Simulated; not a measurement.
# Sr: from a guess to a relaxed structure

The task: take a trial cell of Sr to zero force and stress.

Program: an electronic-structure code. Level of theory: DFT PBE, scalar-relativistic, plane waves, PAW. These are calculated values, not measurements.

**1. The structure to begin with**

Symmetry: P6_3/mmc, No. 194, hexagonal system. The conventional cell has a = 6.369 Å, b = 6.369 Å, c = 20.800 Å, α = 90.00°, β = 90.00°, γ = 120.00°. Around Sr (site symmetry 3m) lie 4 Sr at 3.90 Å.

As a file:

```
CELL_PARAMETERS angstrom
6.36868 0.00000 0.00000
-3.18434 5.51544 0.00000
0.00000 0.00000 20.79993
ATOMIC_POSITIONS crystal
Sr 0.00000 0.00000 0.09375
Sr 0.00000 0.00000 0.59375
Sr 0.00000 0.00000 0.40625
Sr 0.00000 0.00000 0.90625
Sr 0.33333 0.66667 0.15625
Sr 0.66667 0.33333 0.65625
Sr 0.33333 0.66667 0.34375
Sr 0.66667 0.33333 0.84375
```

A structure generator made this guess: 4-connected net of one element (P6_3/mmc, No. 194). Its size is a rough estimate.

**2. Probe: one point on a coarse mesh**

input.yaml reads:

```yaml
crystal:
  lattice:
    - [6.3686838, 0.0, 0.0]
    - [-3.1843419, 5.51544196, 0.0]
    - [0.0, 0.0, 20.79993162]
  atoms:
    - { symbol: Sr, position: [0.0, 0.0, 0.09375] }
    - { symbol: Sr, position: [0.0, 0.0, 0.59375] }
    - { symbol: Sr, position: [0.0, 0.0, 0.40625] }
    - { symbol: Sr, position: [0.0, 0.0, 0.90625] }
    - { symbol: Sr, position: [0.33333333, 0.66666667, 0.15625] }
    - { symbol: Sr, position: [0.66666667, 0.33333333, 0.65625] }
    - { symbol: Sr, position: [0.33333333, 0.66666667, 0.34375] }
    - { symbol: Sr, position: [0.66666667, 0.33333333, 0.84375] }
basis:
  ecutwfc: 420
kpoints:
  mp_grid: { grid: [3, 3, 1] }
hamiltonian:
  xc: pbe
scf:
  occupations: { method: gaussian, width: 0.1 }
  lower_state_search: "off"
output:
  forces: true
  stress: true
  eigenvalues: true
```

Run with:

```
$ dft run input.yaml --threads 1 --pin off --max-ram 2560MiB --backend cpu --events-out ev --progress --plain --runs-dir out
```

Log (excerpt; [...] marks lines left out):

```text
Warning: RAYON_NUM_THREADS=1 ignored (pool sized by the plan → 1); use --threads N
[...]
Pseudopotentials: kind: paw
Pseudopotential: Sr, paw, valence charge 10, recommended cutoff 420 eV (normal), Sr.paw
Functional definition: PBE
[...]
Crystal: 8 atoms, lattice volume = 730.621 Å³
Basis set: ecut = 420 eV, 14325 PW (Γ), exchange–correlation on 90×90×288 points (8 copies of the dense FFT grid, shifted against one another)
Bands: 48, of which v1, the nominal top of the filled ones, is band 40 counted from 1 (39 counted from 0)
Symmetry: 24 space group operations
Space group: P63/mmc (ITA 194), of the structure as read, at distance tolerance 9.0e-5 Å
k-points: 3 of 9
[...]
SCF iter   1: F=—  HF=-28345.974946 eV  |F-HF|=—  |Δ(HF+E_count)|=         —  Δρ=2.90e-3  dr2=2.88e-1  ethr=1.77e-3  ⟨swp⟩=15.3  Hψ=860  notcnv=0
[...]
SCF iter   8: F=-28345.928928 eV  HF=-28345.928928 eV  |F-HF|=2.50e-8  |Δ(HF+E_count)|=   3.10e-7  Δρ=1.17e-6  dr2=3.14e-8  ethr=1.25e-10  ⟨swp⟩=18.3  Hψ=823  notcnv=0
[...]
SCF converged after 8 iterations
Free energy (F): -28345.928928 eV
[...]
E sigma→0 (E₀):  -28345.912080 eV
Entropy (-TS):   -0.033697 eV (-4.212 meV/atom)
Fermi energy:    2.063371 eV
[...]
--- Forces (eV/Å), atoms counted from 1 ---
  atom   1  Sr    -0.00000000     0.00000000     0.00235902
  atom   2  Sr    -0.00000000    -0.00000000     0.00235902
  atom   3  Sr    -0.00000000     0.00000000    -0.00235902
  atom   4  Sr     0.00000000    -0.00000000    -0.00235902
  atom   5  Sr    -0.00000000     0.00000000     0.04169559
  atom   6  Sr    -0.00000000    -0.00000000     0.04169559
  atom   7  Sr    -0.00000000     0.00000000    -0.04169559
  atom   8  Sr    -0.00000000    -0.00000000    -0.04169559
[...]
--- Stress (GPa, compression-positive) ---
        0.897307       0.000000       0.000000
        0.000000       0.897307       0.000000
        0.000000       0.000000       0.301968
  P = ⅓ Tr σ = 0.6989 GPa (6.989 kbar)
--- Band table (eV) ---
[...]
```

Run time: 7.1 s. Hardware: 1 thread of Arm Neoverse V2, shared host; peak memory 0.67 GiB.

The probe gives pressure 0.7 GPa, largest force 0.04 eV/Å, gap on this mesh none (metal). The relaxation goes to the converged mesh at once.

**3. Relaxation on the finer mesh**

Edit input.yaml of step 2 so:

```diff
@@ -17,3 +17,3 @@
 kpoints:
-  mp_grid: { grid: [3, 3, 1] }
+  mp_grid: { grid: [6, 6, 2] }
 hamiltonian:
@@ -22,3 +22,2 @@
   occupations: { method: gaussian, width: 0.1 }
-  lower_state_search: "off"
 output:
@@ -27 +26,10 @@
   eigenvalues: true
+  write_density: true
+  write_potential: true
+  elf: true
+  volumetric_format: npy
+relax:
+  adjacent_minimum: "off"
+  f_tol: 0.01
+  max_steps: 80
+  cell: { stress_tol: 0.05 }
```

Run with:

```
$ dft run input.yaml --threads 1 --pin off --max-ram 2560MiB --backend cpu --events-out ev --progress --plain --runs-dir out
```

Log:

```text
Warning: RAYON_NUM_THREADS=1 ignored (pool sized by the plan → 1); use --threads N
Engine: dft, aarch64-unknown-linux-gnu
[... 3 set-up lines as earlier in the session ...]
  parameter kappa = 0.804
  parameter beta = 0.06672455060314922
  exchange = pbe_x(kappa = kappa, mu = beta*pi^2/3)
  correlation = pbe_c(beta = beta)
Crystal: 8 atoms, lattice volume = 730.621 Å³
Basis set: ecut = 420 eV, 14325 PW (Γ), exchange–correlation on 90×90×288 points (8 copies of the dense FFT grid, shifted against one another)
Bands: 48, of which v1, the nominal top of the filled ones, is band 40 counted from 1 (39 counted from 0)
[... 2 set-up lines as earlier in the session ...]
k-points: 14 of 72
Non-local potential: Sr, projectors of the file, l = 0: 3, l = 1: 2, l = 2: 2
PAW form: soft (Blöchl's): semilocal exchange-correlation on the pseudo side does not see the compensation charge
PAW one-centre angular grid: Sr, 110 points (default); XC on 64 Gauss nodes
Initial density: superposition of atomic densities (neutral atoms: chi_scale 0, normalization atom), corrected by the library's trained network
Initial wavefunctions: pseudopotential atomic-orbital guess
Functional: x = pbe(κ = 0.804, μ = 0.2195149727645171), c = pbe(β = 0.06672455060314922)
SCF iter   1: F=—  HF=-28345.874025 eV  |F-HF|=—  |Δ(HF+E_count)|=         —  Δρ=2.59e-3  dr2=2.25e-1  ethr=1.77e-3  ⟨swp⟩=15.9  Hψ=4033  notcnv=0
preconditioner: auto → LDOS  [metal: Δε(μ)=0.047 eV  Ē_g=1.478 eV  σ=0.100 eV  W_gap=0.25  n_scr=66 (ndim 8)  ℏωp=5.5 eV  f_vac=0.027  D(μ)=15.43/eV (n_scr^D=78)  β→1.0]
SCF iter   2: F=—  HF=-28345.839420 eV  |F-HF|=—  |Δ(HF+E_count)|=   3.46e-2  Δρ=1.13e-3  dr2=3.40e-2  ethr=2.81e-4  ⟨swp⟩=5.1  Hψ=1358  notcnv=0
SCF iter   3: F=—  HF=-28345.848371 eV  |F-HF|=—  |Δ(HF+E_count)|=   8.95e-3  Δρ=5.60e-4  dr2=4.17e-3  ethr=4.25e-5  ⟨swp⟩=2.6  Hψ=939  notcnv=0
SCF iter   4: F=—  HF=-28345.848568 eV  |F-HF|=—  |Δ(HF+E_count)|=   1.97e-4  Δρ=1.15e-4  dr2=2.12e-4  ethr=5.21e-6  ⟨swp⟩=3.6  Hψ=1356  notcnv=0
SCF iter   5: F=—  HF=-28345.848878 eV  |F-HF|=—  |Δ(HF+E_count)|=   3.10e-4  Δρ=4.04e-5  dr2=1.85e-5  ethr=2.65e-7  ⟨swp⟩=3.8  Hψ=1336  notcnv=0
SCF iter   6: F=—  HF=-28345.848888 eV  |F-HF|=—  |Δ(HF+E_count)|=   9.85e-6  Δρ=1.96e-5  dr2=5.05e-6  ethr=2.31e-8  ⟨swp⟩=2.7  Hψ=1379  notcnv=0
SCF iter   7: F=—  HF=-28345.848888 eV  |F-HF|=—  |Δ(HF+E_count)|=   9.97e-8  Δρ=4.90e-6  dr2=3.73e-7  ethr=6.31e-9  ⟨swp⟩=2.2  Hψ=1118  notcnv=0
SCF iter   8: F=-28345.848888 eV  HF=-28345.848888 eV  |F-HF|=1.47e-8  |Δ(HF+E_count)|=   1.37e-7  Δρ=1.35e-6  dr2=2.89e-8  ethr=1.25e-10  ⟨swp⟩=30.7  Hψ=7693  notcnv=0
SCF 1 converged in 8 iterations: F = -28345.848888 eV  dr2 = 2.89e-8
relax step   1: F+E_penalty+E_count = -28345.84888794 eV  Δ(F+E_penalty+E_count) = +0.000e0 eV  max|allowed force component| = 2.931e-3 eV/Å  Δτ_max = 0.0000 Å  P = +0.655 GPa  Ω = 730.621 Å³  (8 SCF iters, dr2 threshold 1.00e-7 eV, accepted)
[... from here on, the SCF cycles and remarks between the steps are left out ...]
relax step   2: F+E_penalty+E_count = -28345.95492525 eV  Δ(F+E_penalty+E_count) = -1.060e-1 eV  max|allowed force component| = 1.435e-2 eV/Å  Δτ_max = 0.0048 Å  P = +0.504 GPa  Ω = 759.525 Å³  energy of the carried Pulay correction = -1.801e-4 eV  (5 SCF iters, dr2 threshold 8.00e-7 eV, accepted)
relax step   3: F+E_penalty+E_count = -28346.14967372 eV  Δ(F+E_penalty+E_count) = -1.947e-1 eV  max|allowed force component| = 1.529e-2 eV/Å  Δτ_max = 0.0488 Å  P = +0.092 GPa  Ω = 856.992 Å³  energy of the carried Pulay correction = -7.392e-4 eV  (6 SCF iters, dr2 threshold 7.47e-7 eV, accepted)
relax step   4: F+E_penalty+E_count = -28346.19689424 eV  Δ(F+E_penalty+E_count) = -4.722e-2 eV  max|allowed force component| = 6.579e-2 eV/Å  Δτ_max = 0.0503 Å  P = -0.073 GPa  Ω = 903.618 Å³  energy of the carried Pulay correction = -9.828e-4 eV  (7 SCF iters, dr2 threshold 1.03e-7 eV, accepted)
relax step   5: F+E_penalty+E_count = -28346.31748838 eV  Δ(F+E_penalty+E_count) = -1.206e-1 eV  max|allowed force component| = 3.895e-2 eV/Å  Δτ_max = 0.1713 Å  P = -0.340 GPa  Ω = 961.471 Å³  energy of the carried Pulay correction = -1.266e-3 eV  (7 SCF iters, dr2 threshold 2.71e-7 eV, accepted)
relax step   6: F+E_penalty+E_count = -28346.57995243 eV  Δ(F+E_penalty+E_count) = -2.625e-1 eV  max|allowed force component| = 9.680e-2 eV/Å  Δτ_max = 0.1076 Å  P = -0.477 GPa  Ω = 947.367 Å³  energy of the carried Pulay correction = -1.197e-3 eV  (6 SCF iters, dr2 threshold 8.00e-7 eV, accepted)
relax step   7: F+E_penalty+E_count = -28346.95742227 eV  Δ(F+E_penalty+E_count) = -3.775e-1 eV  max|allowed force component| = 1.309e-1 eV/Å  Δτ_max = 0.1172 Å  P = -0.609 GPa  Ω = 916.577 Å³  energy of the carried Pulay correction = -1.044e-3 eV  (6 SCF iters, dr2 threshold 8.00e-7 eV, accepted)
relax step   8: F+E_penalty+E_count = -28347.40281805 eV  Δ(F+E_penalty+E_count) = -4.454e-1 eV  max|allowed force component| = 1.814e-1 eV/Å  Δτ_max = 0.1287 Å  P = -0.711 GPa  Ω = 876.216 Å³  energy of the carried Pulay correction = -8.360e-4 eV  (6 SCF iters, dr2 threshold 8.00e-7 eV, accepted)
relax step   9: F+E_penalty+E_count = -28347.86412072 eV  Δ(F+E_penalty+E_count) = -4.613e-1 eV  max|allowed force component| = 2.213e-1 eV/Å  Δτ_max = 0.1616 Å  P = -0.803 GPa  Ω = 829.488 Å³  energy of the carried Pulay correction = -5.819e-4 eV  (7 SCF iters, dr2 threshold 8.00e-7 eV, accepted)
relax step  10: F+E_penalty+E_count = -28348.40701574 eV  Δ(F+E_penalty+E_count) = -5.429e-1 eV  max|allowed force component| = 2.927e-1 eV/Å  Δτ_max = 0.1679 Å  P = -0.709 GPa  Ω = 751.993 Å³  energy of the carried Pulay correction = -1.268e-4 eV  (6 SCF iters, dr2 threshold 8.00e-7 eV, accepted)
relax step  11: F+E_penalty+E_count = -28348.82788928 eV  Δ(F+E_penalty+E_count) = -4.209e-1 eV  max|allowed force component| = 3.193e-1 eV/Å  Δτ_max = 0.1953 Å  P = -0.516 GPa  Ω = 687.302 Å³  energy of the carried Pulay correction = +2.909e-4 eV  (7 SCF iters, dr2 threshold 8.00e-7 eV, accepted)
relax step  12: F+E_penalty+E_count = -28349.12192465 eV  Δ(F+E_penalty+E_count) = -2.940e-1 eV  max|allowed force component| = 3.078e-1 eV/Å  Δτ_max = 0.1952 Å  P = -0.362 GPa  Ω = 648.365 Å³  energy of the carried Pulay correction = +5.609e-4 eV  (7 SCF iters, dr2 threshold 8.00e-7 eV, accepted)
relax step  13: F+E_penalty+E_count = -28349.34114769 eV  Δ(F+E_penalty+E_count) = -2.192e-1 eV  max|allowed force component| = 2.935e-1 eV/Å  Δτ_max = 0.1962 Å  P = -0.210 GPa  Ω = 622.705 Å³  energy of the carried Pulay correction = +7.474e-4 eV  (7 SCF iters, dr2 threshold 8.00e-7 eV, accepted)
relax step  14: F+E_penalty+E_count = -28349.52375013 eV  Δ(F+E_penalty+E_count) = -1.826e-1 eV  max|allowed force component| = 2.774e-1 eV/Å  Δτ_max = 0.2000 Å  P = -0.144 GPa  Ω = 614.688 Å³  energy of the carried Pulay correction = +8.070e-4 eV  (7 SCF iters, dr2 threshold 8.00e-7 eV, accepted)
relax step  15: F+E_penalty+E_count = -28349.69536002 eV  Δ(F+E_penalty+E_count) = -1.716e-1 eV  max|allowed force component| = 2.644e-1 eV/Å  Δτ_max = 0.1932 Å  P = -0.086 GPa  Ω = 610.250 Å³  energy of the carried Pulay correction = +8.401e-4 eV  (7 SCF iters, dr2 threshold 8.00e-7 eV, accepted)
relax step  16: F+E_penalty+E_count = -28349.85615767 eV  Δ(F+E_penalty+E_count) = -1.608e-1 eV  max|allowed force component| = 2.532e-1 eV/Å  Δτ_max = 0.1950 Å  P = +0.011 GPa  Ω = 609.613 Å³  energy of the carried Pulay correction = +8.447e-4 eV  (7 SCF iters, dr2 threshold 8.00e-7 eV, accepted)
relax step  17: F+E_penalty+E_count = -28350.00293412 eV  Δ(F+E_penalty+E_count) = -1.468e-1 eV  max|allowed force component| = 2.159e-1 eV/Å  Δτ_max = 0.1957 Å  P = -0.010 GPa  Ω = 615.158 Å³  energy of the carried Pulay correction = +8.027e-4 eV  (7 SCF iters, dr2 threshold 8.00e-7 eV, accepted)
relax step  18: F+E_penalty+E_count = -28350.16014588 eV  Δ(F+E_penalty+E_count) = -1.572e-1 eV  max|allowed force component| = 1.941e-1 eV/Å  Δτ_max = 0.1960 Å  P = +0.095 GPa  Ω = 622.717 Å³  energy of the carried Pulay correction = +7.460e-4 eV  (7 SCF iters, dr2 threshold 8.00e-7 eV, accepted)
relax step  19: F+E_penalty+E_count = -28350.29118430 eV  Δ(F+E_penalty+E_count) = -1.310e-1 eV  max|allowed force component| = 1.483e-1 eV/Å  Δτ_max = 0.1950 Å  P = +0.044 GPa  Ω = 637.585 Å³  energy of the carried Pulay correction = +6.366e-4 eV  (7 SCF iters, dr2 threshold 8.00e-7 eV, accepted)
relax step  20: F+E_penalty+E_count = -28350.37362290 eV  Δ(F+E_penalty+E_count) = -8.244e-2 eV  max|allowed force component| = 9.014e-2 eV/Å  Δτ_max = 0.1946 Å  P = +0.016 GPa  Ω = 649.643 Å³  energy of the carried Pulay correction = +5.496e-4 eV  (6 SCF iters, dr2 threshold 8.00e-7 eV, accepted)
relax step  21: F+E_penalty+E_count = -28350.41467767 eV  Δ(F+E_penalty+E_count) = -4.105e-2 eV  max|allowed force component| = 3.677e-2 eV/Å  Δτ_max = 0.2000 Å  P = +0.016 GPa  Ω = 655.440 Å³  energy of the carried Pulay correction = +5.085e-4 eV  (7 SCF iters, dr2 threshold 5.08e-7 eV, accepted)
relax step  22: F+E_penalty+E_count = -28350.42438560 eV  Δ(F+E_penalty+E_count) = -9.708e-3 eV  max|allowed force component| = 8.087e-3 eV/Å  Δτ_max = 0.1352 Å  P = -0.012 GPa  Ω = 661.382 Å³  energy of the carried Pulay correction = +4.666e-4 eV  (7 SCF iters, dr2 threshold 8.45e-8 eV, accepted)
relax step  23: F+E_penalty+E_count = -28350.42507369 eV  Δ(F+E_penalty+E_count) = -6.881e-4 eV  max|allowed force component| = 4.518e-3 eV/Å  Δτ_max = 0.0384 Å  P = +0.006 GPa  Ω = 658.750 Å³  energy of the carried Pulay correction = +4.851e-4 eV  (9 SCF iters, accepted)
relax step  24: F+E_penalty+E_count = -28350.42529485 eV  Δ(F+E_penalty+E_count) = -2.212e-4 eV  max|allowed force component| = 4.505e-3 eV/Å  Δτ_max = 0.0000 Å  P = +0.006 GPa  Ω = 658.750 Å³  stress off target by 9.48e-3 GPa  SCF on the basis re-selected at this cell (its energy is not comparable with the rows above)  (5 SCF iters)
basis re-selected at this cell: Δ(F+E_penalty+E_count) = -2.212e-4 eV, ΔP = +0.000 GPa vs the last step (what re-selecting the basis moved, of the pressure what is left beyond the Pulay correction that the steps carried, after the strain that the cell walked since its last selection, with what the two solves' SCF thresholds leave and, on support functions, any second-order correction that the steps lacked; it is no measure of the basis error at this ecutwfc). The dense FFT grid was sized anew with the basis: this SCF ran on 48×48×120 points, the steps before it on 45×45×144, so part of this shift can come from that change (see relax.cell in the input reference). This SCF's stress stands 9.48e-3 GPa from its target on what of the cell is left free (relax.cell.stress_tol is 5.00e-2 GPa) and its largest allowed force component is 4.51e-3 eV/Å (relax.f_tol is 1.00e-2 eV/Å): within both
SCF converged after 5 iterations
Free energy (F): -28350.425295 eV
Harris-Foulkes:  -28350.425295 eV  (|F-HF|=3.64e-12)
Internal energy: -28350.373236 eV  (E = F + TS)
E sigma→0 (E₀):  -28350.399266 eV
Entropy (-TS):   -0.052058 eV (-6.507 meV/atom)
Fermi energy:    2.654106 eV
--- Per-component energies (eV) ---
  E_band       = -1307.441557
  E_kinetic    = 1924.072266
  E_local      = -8058.113126  (includes V_loc(G=0)·N_el)
  E_nonlocal   = 1625.234269
  E_hartree    = 2397.223145
  E_xc         = -1364.665673
  E_vxc        = -1267.130725  (∫ρ·V_xc dr)
  E_paw        = -21557.977914  (= ΣΔE_a)
  E_vpaw       = -325.950640  (= ΣTr[D̂ρ^β])
  E_aug_tail   = -0.000010  (compensation charges beyond the density's cutoff)
  E_ewald      = -3316.146194
  E_smearing   = -0.052058  (= −TS)
  E_closure    = -0.000000  (closes the sum)
  Σ components = -28350.425295   (vs F -28350.425295, Δ=0.00e0)
--- Forces (eV/Å), atoms counted from 1 ---
  atom   1  Sr     0.00000000    -0.00000000     0.00450501
  atom   2  Sr     0.00000000     0.00000000     0.00450501
  atom   3  Sr    -0.00000000    -0.00000000    -0.00450501
  atom   4  Sr     0.00000000     0.00000000    -0.00450501
  atom   5  Sr     0.00000000     0.00000000    -0.00022054
  atom   6  Sr     0.00000000    -0.00000000    -0.00022054
  atom   7  Sr     0.00000000     0.00000000     0.00022054
  atom   8  Sr     0.00000000    -0.00000000     0.00022054
  max |Σ_I F_I| component: 4.63e-18 eV/Å
--- Stress (GPa, compression-positive) ---
        0.004911       0.000000       0.000000
        0.000000       0.004911       0.000000
        0.000000       0.000000       0.009477
  P = ⅓ Tr σ = 0.0064 GPa (0.064 kbar)
--- Band table (eV; the first three rows and the last of 14) ---
  k-point 0: bands = ["-34.4991", "-34.4976", "-34.4928", "-34.4913", "-34.1483", "-34.1483", "-34.1252", "-34.1252", "-16.5322", "-16.4962", "-16.4685", "-16.4685", "-16.4652", "-16.4652", "-16.4535", "-16.4535", "-16.4501", "-16.4501", "-16.4295", "-16.3927", "-16.1959", "-16.1957", "-16.1807", "-16.1807", "-16.1807", "-16.1807", "-16.1569", "-16.1569", "-16.0120", "-16.0120", "-16.0120", "-16.0120", "-0.5310", "-0.3438", "1.0652", "2.0195", "2.2899", "2.6411", "2.6411", "2.6598", "2.6598", "2.9637", "3.2105", "3.2158", "3.2158", "3.2258", "3.2258", "3.3352"]
[... 3 lines left out ...]
--- Relaxed structure (23 steps of the walk, 23 accepted, 1 SCFs on fresh bases) ---
  F+E_penalty+E_count = -28350.42529485 eV   max|allowed force component| = 4.505e-3 eV/Å   (the final SCF, on the basis selected at the relaxed cell)
  cell:  # Å, volume = 658.7500 Å³
    - [6.747147591803996, -3.650404387990098e-34, 0.0]
    - [-3.373573795901998, 5.84320121758526, 0.0]
    - [0.0, 0.0, 16.708966502450167]
  atoms:
    - { symbol: Sr, position: [6.555043265426646e-33, 1.976869469741677e-32, 0.11798070881125497] }
    - { symbol: Sr, position: [-9.356609516817111e-33, -1.898979477259925e-32, 0.6179807088112549] }
    - { symbol: Sr, position: [1.0035462882133838e-32, 1.854944419342362e-32, 0.3820192911887453] }
    - { symbol: Sr, position: [-4.527058737353881e-33, -1.7505742846497814e-32, 0.882019291188745] }
    - { symbol: Sr, position: [0.3333333333333333, 0.6666666666666666, 5.274617728015239e-5] }
    - { symbol: Sr, position: [0.6666666666666666, 0.3333333333333333, 0.5000527461772801] }
    - { symbol: Sr, position: [0.3333333333333333, 0.6666666666666666, 0.49994725382272] }
    - { symbol: Sr, position: [0.6666666666666666, 0.3333333333333333, 0.9999472538227197] }
```

It took 13 min on 1 thread of Arm Neoverse V2, shared host; peak memory 0.92 GiB.

Relaxation path:

```csv
step,energy from step 1 (eV/cell),largest force component (eV/Å),pressure (GPa),volume (Å³)
1,0.0000,0.0029,0.66,730.62
2,-0.1060,0.0143,0.50,759.53
3,-0.3008,0.0153,0.09,856.99
4,-0.3480,0.0658,-0.07,903.62
5,-0.4686,0.0389,-0.34,961.47
6,-0.7311,0.0968,-0.48,947.37
7,-1.1085,0.1309,-0.61,916.58
8,-1.5539,0.1814,-0.71,876.22
9,-2.0152,0.2213,-0.80,829.49
10,-2.5581,0.2927,-0.71,751.99
11,-2.9790,0.3193,-0.52,687.30
12,-3.2730,0.3078,-0.36,648.36
13,-3.4923,0.2935,-0.21,622.70
14,-3.6749,0.2774,-0.14,614.69
15,-3.8465,0.2645,-0.09,610.25
16,-4.0073,0.2532,0.01,609.61
17,-4.1540,0.2159,-0.01,615.16
18,-4.3113,0.1941,0.10,622.72
19,-4.4423,0.1483,0.04,637.59
20,-4.5247,0.0901,0.02,649.64
21,-4.5658,0.0368,0.02,655.44
22,-4.5755,0.0081,-0.01,661.38
23,-4.5762,0.0045,0.01,658.75
24,-4.5764,0.0045,0.01,658.75
```

Step 1 is the start. Step 24 repeats the geometry before it on a plane-wave basis chosen anew for that cell, so its energy need not be comparable with the rows above.

|  | before | after | change |
| --- | --- | --- | --- |
| a (Å) | 6.369 | 6.747 | +5.9 % |
| b (Å) | 6.369 | 6.747 | +5.9 % |
| c (Å) | 20.800 | 16.709 | -19.7 % |
| volume (Å³/atom) | 91.33 | 82.34 | -9.8 % |
| shortest distance (Å) | 3.900 | 3.895 | -0.1 % |
| space group (0.01 Å) | P6_3/mmc | P6/mmm | changed |

The run keeps the 24 symmetry operations of the start, so it could not have lowered the symmetry.

Density in a lattice plane of the grid's cell (edges 6.75 and 16.71 Å, at 0.000 of the third edge), which holds Sr.

Ten even steps from ' ' (0.00 e/Å³) to '@' (2.47 e/Å³):
```
..                  
@@**              **
@@==              ==
                    
                    
                    
@@==              ==
@@**              **
..                  
                    
..                  
@@**              **
@@==              ==
                    
                    
                    
@@==              ==
@@**              **
..                  
                    
```
Columns run along the first of these edges and rows up along the second, over one cell in 10 and 20 even steps from the bottom left corner. Atoms in the plane (fractional): Sr at (0.00, 0.12), Sr at (1.00, 0.62), Sr at (0.00, 0.38), Sr at (1.00, 0.88).

ELF in the same plane.

Values, 12 rows by 6 columns:
```
0.84 0.22 0.60 0.45 0.60 0.22
0.85 0.15 0.28 0.20 0.28 0.15
0.62 0.58 0.15 0.04 0.15 0.58
0.85 0.15 0.28 0.20 0.28 0.15
0.84 0.22 0.60 0.45 0.60 0.22
0.24 0.52 0.56 0.23 0.56 0.52
0.84 0.22 0.60 0.45 0.60 0.22
0.85 0.15 0.28 0.20 0.28 0.15
0.62 0.58 0.15 0.04 0.15 0.58
0.85 0.15 0.28 0.20 0.28 0.15
0.84 0.22 0.60 0.45 0.60 0.22
0.24 0.52 0.56 0.23 0.56 0.52
```
Columns run along the first of these edges and rows up along the second, over one cell in 6 and 12 even steps from the bottom left corner. Atoms in the plane (fractional): Sr at (0.00, 0.12), Sr at (1.00, 0.62), Sr at (0.00, 0.38), Sr at (1.00, 0.88).

Both are smooth fields of the valence electrons: close to the nuclei they are not physical.

Maxima of ELF outside the ion cores: 0.64 between the atoms, 2.3 Å from Sr.

(Part 1 of 2 ends here.)
